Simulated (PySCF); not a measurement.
**One shape, several levels: RbLi (SMILES [Li][Rb])**

We compute a comparison of 6 runs (MP2/STO-3G, BCCD(T)/STO-3G, QCISD(T)/STO-3G, CISD/STO-3G, CCSD(T)/STO-3G, FCI/STO-3G) of RbLi. 

The calculation is run with PySCF 2.14.0.

4 further runs of the same task are left out: 4 set aside as unsound or not needed.

### 1 Starting point

RbLi has 2 atoms, charge 0, and is taken as a singlet. As SMILES, `[Li][Rb]`. The coordinates come from a PBE0-D4/def2-TZVP relaxation.

Bond lengths: Li1–Rb2 3.553 Å.

### 2 The energy at MP2/STO-3G (run 1)

The input, mol.xyz:

```xyz
2

Li     0.000000     0.000000    -0.201360
Rb     0.000000     0.000000     3.351730
```

The input, calc.py:

```python
# LiRb
from pyscf import gto, scf, mp

system = gto.Mole()
system.atom = 'mol.xyz'
system.verbose = 3
system.max_memory = 1860
system.basis = 'sto-3g'
system.build()

mf = scf.RHF(system)
mf.conv_tol = 1e-10
mf.kernel()
if not mf.converged:
    mf = mf.newton().run(mf.mo_coeff, mf.mo_occ)

pt = mp.MP2(mf, frozen=14).run()
e_tot = pt.e_tot
print('Final energy', e_tot)
```

Started as:

```bash
$ OMP_NUM_THREADS=1 python calc.py
```

Output:

```text
converged SCF energy = -2915.02534949871
E(RMP2) = -2915.05833215422  E_corr = -0.0329826555078876
E(SCS-RMP2) = -2915.06115627322  E_corr = -0.0358067745074676
Final energy -2915.058332154217
```

Wall time 0.85 s (1 thread of Arm Neoverse V1, shared host); peak memory 0.12 GiB.

### 3 A single-point energy at BCCD(T)/STO-3G (run 2)

The input, geometry.xyz:

```xyz
2

Li     0.000000     0.000000    -0.201360
Rb     0.000000     0.000000     3.351730
```

The input, calc.py:

```python
from pyscf import gto, cc
from pyscf.cc.bccd import bccd_kernel_

molecule = gto.M(
    atom='geometry.xyz',
    charge=0,
    basis='sto-3g',
    spin=0,
    max_memory=1860,
    verbose=3,
)

mf = molecule.RHF()
mf.conv_tol = 1e-10
mf.kernel()
if not mf.converged:
    mf = mf.newton().run(mf.mo_coeff, mf.mo_occ)

mycc = cc.CCSD(mf, frozen=14).run()
mycc = bccd_kernel_(mycc, diis=True)
e_t = mycc.ccsd_t()
energy = mycc.e_tot + e_t
print(f'total energy: {energy:.8f} hartree')
```

Started as:

```bash
$ OMP_NUM_THREADS=1 python calc.py
```

Output:

```text
converged SCF energy = -2915.02534949871
E(CCSD) = -2915.077252556238  E_corr = -0.05190305752884578
BCCD loop starts.

[... 22 lines left out ...]
CCSD converged
[... 23 lines left out ...]
CCSD converged
[... 19 lines left out ...]
CCSD converged
[... 19 lines left out ...]
CCSD converged
[... 3 lines left out ...]
total energy: -2915.07764700 hartree
```

It took 1.2 s on 1 thread of Arm Neoverse V1, shared host; peak memory 0.12 GiB.

Runs 3 to 5 aren't shown in full; the table further down has their settings and results.

### 4 The energy at FCI/STO-3G (run 6)

The input, calc.py:

```python
from pyscf import gto, scf, mcscf
from pyscf import fci

mol = gto.Mole()
mol.atom = '''
Li     0.000000     0.000000    -0.380515
Rb     0.000000     0.000000     6.333852
'''
mol.basis = 'sto-3g'
mol.spin = 0
mol.max_memory = 1860
mol.verbose = 3
mol.unit = 'bohr'
mol.build()

myscf = scf.RHF(mol)
myscf.conv_tol = 1e-10
myscf.kernel()
if not myscf.converged:
    myscf = myscf.newton().run(myscf.mo_coeff, myscf.mo_occ)

cas = mcscf.CASCI(myscf, myscf.mo_coeff.shape[-1] - 14, (mol.nelec[0] - 14, mol.nelec[1] - 14))  # full CI above the frozen core
cas.fcisolver = fci.direct_spin0.FCI(mol)  # even spin states alone
cas.kernel()
print('<S^2> = %.4f' % cas.fcisolver.spin_square(cas.ci, cas.ncas, cas.nelecas)[0])
etot = cas.e_tot
print('Final energy', etot)
```

Started as:

```bash
$ OMP_NUM_THREADS=1 python calc.py
```

Output:

```text
converged SCF energy = -2915.02534949867
CASCI E = -2915.07767603980  E(CI) = -34.4724329128644  S^2 = 0.0000000
<S^2> = 0.0000
Final energy -2915.0776760397966
```

Run time: 36 s. Hardware: 1 thread of Arm Neoverse V1, shared host; peak memory 0.71 GiB.

### 5 The series

```csv
run,level,energy (Eh),dipole moment (D) of the reference,HOMO energy (eV),LUMO energy (eV),wall time
1,MP2/STO-3G,-2915.058332,11.34,-1.65,5.42,0.85 s
2,BCCD(T)/STO-3G,-2915.077647,–,–,–,1.2 s
3,QCISD(T)/STO-3G,-2915.077683,11.34,-1.65,5.42,0.95 s
4,CISD/STO-3G,-2915.075073,11.34,-1.65,5.42,0.74 s
5,CCSD(T)/STO-3G,-2915.077649,11.34,-1.65,5.42,0.99 s
6,FCI/STO-3G,-2915.077676,11.34,-1.65,5.42,36 s
```

### 6 Results

| quantity | value |
| --- | --- |
| run 6: total energy | -2915.07768 Eh |
| run 6: dipole moment (Hartree–Fock density) | 11.34 D |
| run 6: HOMO energy (Hartree–Fock orbitals) | -1.65 eV |
| run 6: LUMO energy (Hartree–Fock orbitals) | 5.42 eV |
| run 6: HOMO–LUMO gap (Hartree–Fock orbitals) | 7.07 eV |
| run 6: correlation energy (14 core orbitals frozen) | -52.3 mEh |

What this shows: Against full CI in this basis: MP2 +19.3 mEh; BCCD(T) +0.0 mEh; QCISD(T) -0.0 mEh; CISD +2.6 mEh; CCSD(T) +0.0 mEh. In runs 1, 2, 3, 4, 5, 6 the basis is minimal, so the values are rough. In runs 1, 2, 3, 4, 5, 6 relativity is left out where basis or elements ask for it. All runs together took 40 s, the longest 36 s.
